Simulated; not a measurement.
# CH₆BClSn, SMILES ClB[CH2][SnH3]: harmonic frequencies at the relaxed geometry

Program: the Python package of the program (0.2.0).

Run as a notebook:

**Cell 1**
```python
import itertools

import dft as az
from ase.data import atomic_numbers, covalent_radii
import numpy as np

molecule = (
    az.Crystal.molecule()
    .atom("Cl", (-1.8848, 2.1593, -1.0533))
    .atom("B", (-1.2943, 0.9577, 0.1342))
    .atom("C", (0.2391, 0.7544, 0.3024))
    .atom("Sn", (0.8589, -1.2525, -0.2026))
    .atom("H", (-2.0465, 0.3015, 0.7469))
    .atom("H", (0.5497, 0.9616, 1.3714))
    .atom("H", (0.8542, 1.4534, -0.3392))
    .atom("H", (0.3841, -1.5439, -1.8738))
    .atom("H", (-0.0867, -2.3478, 0.8845))
    .atom("H", (2.5094, -1.4949, 0.0325))
)
```

**Cell 2**
```python
base = (
    molecule.calculation()
    .basis(gaussian="def2-SVP")
    .functional("HF")
    .scf(lower_state_search="standard")
)
symbols = [site.symbol for site in molecule.cartesian_sites]
start = np.array([site.position_ang for site in molecule.cartesian_sites], dtype=float)
report = base.relax(force_tolerance=0.003).run(threads=1).report
end = np.array(report["positions_ang"])
```

**Cell 3**
```python
radius = [covalent_radii[atomic_numbers[s]] for s in symbols]
span = lambda where, i, j: np.linalg.norm(where[i] - where[j])
bonded = [(i, j) for i, j in itertools.combinations(range(len(symbols)), 2) if min(span(start, i, j), span(end, i, j)) < 1.2 * (radius[i] + radius[j])]
print("pair        before    after (A)")
for i, j in bonded:
    print(f"{symbols[i]}{i}-{symbols[j]}{j}".ljust(10), f"{span(start, i, j):8.4f} {span(end, i, j):8.4f}")
```
Output:
```text
pair        before    after (A)
Cl0-B1       1.7896   1.7792
B1-C2        1.5559   1.5427
B1-H4        1.1712   1.1958
C2-Sn3       2.1603   2.1982
C2-H5        1.1323   1.0914
C2-H6        1.1308   1.0908
Sn3-H7       1.7616   1.7070
Sn3-H8       1.8099   1.7099
Sn3-H9       1.6847   1.7092
```

**Cell 4**
```python
minimum = az.Crystal.molecule()
for symbol, place in zip(symbols, end):
    minimum = minimum.atom(symbol, place.tolist())
vibrating = minimum.calculation()
vibrating = vibrating.basis(gaussian="def2-SVP")
vibrating = vibrating.functional("HF")
vibrating = vibrating.scf(lower_state_search="standard").phonons(temperatures=(200, 600, 100))
vib = vibrating.run(threads=1).report["vibrations"]
sums = vib["harmonic_sums"]
modes = [m["omega_inv_cm"] for m in sums["modes_at_gamma"] if m["rigid_motion"] == "no"]
print("frequencies (1/cm):", " ".join(f"{w:.0f}" for w in modes))
print("imaginary modes:", sum(w < 0 for w in modes), " zero-point energy:", round(sums["zero_point_energy_ev"], 4), "eV")
print("T (K)   F_vib (eV)   S_vib (meV/K)   C_vib (meV/K)")
for row in zip(sums["temperatures_k"], sums["vibrational_free_energy_ev"], vib["entropy_ev_per_k"], vib["heat_capacity_ev_per_k"]):
    print(f"{row[0]:6.1f} {row[1]:11.4f} {1000 * row[2]:13.4f} {1000 * row[3]:15.4f}")
```
Output:
```text
frequencies (1/cm): 29 68 192 338 464 479 504 716 766 795 796 849 905 1031 1072 1141 1271 1542 2013 2020 2038 2759 3210 3284
imaginary modes: 0  zero-point energy: 1.7532 eV
T (K)   F_vib (eV)   S_vib (meV/K)   C_vib (meV/K)
 200.0      1.6996        0.5120          0.4640
 300.0      1.6366        0.7476          0.7120
 400.0      1.5501        0.9827          0.9255
 500.0      1.4404        1.2084          1.0968
 600.0      1.3088        1.4210          1.2346
```

Reading the output:
- The settings weren't tested for convergence.
- The frequencies are harmonic and unscaled, in a modest basis. The result belongs to the one conformer reached from this start, and soft torsions count as harmonic oscillators.
- def2 sets replace the cores of elements past krypton by effective core potentials.
- Finished in 2.7 min on 1 thread of Intel(R) Xeon(R) 6975P-C (Granite Rapids), on a shared host, peak memory 0.31 GiB.

(Lines on the test bed's own set-up are left out of the output.)
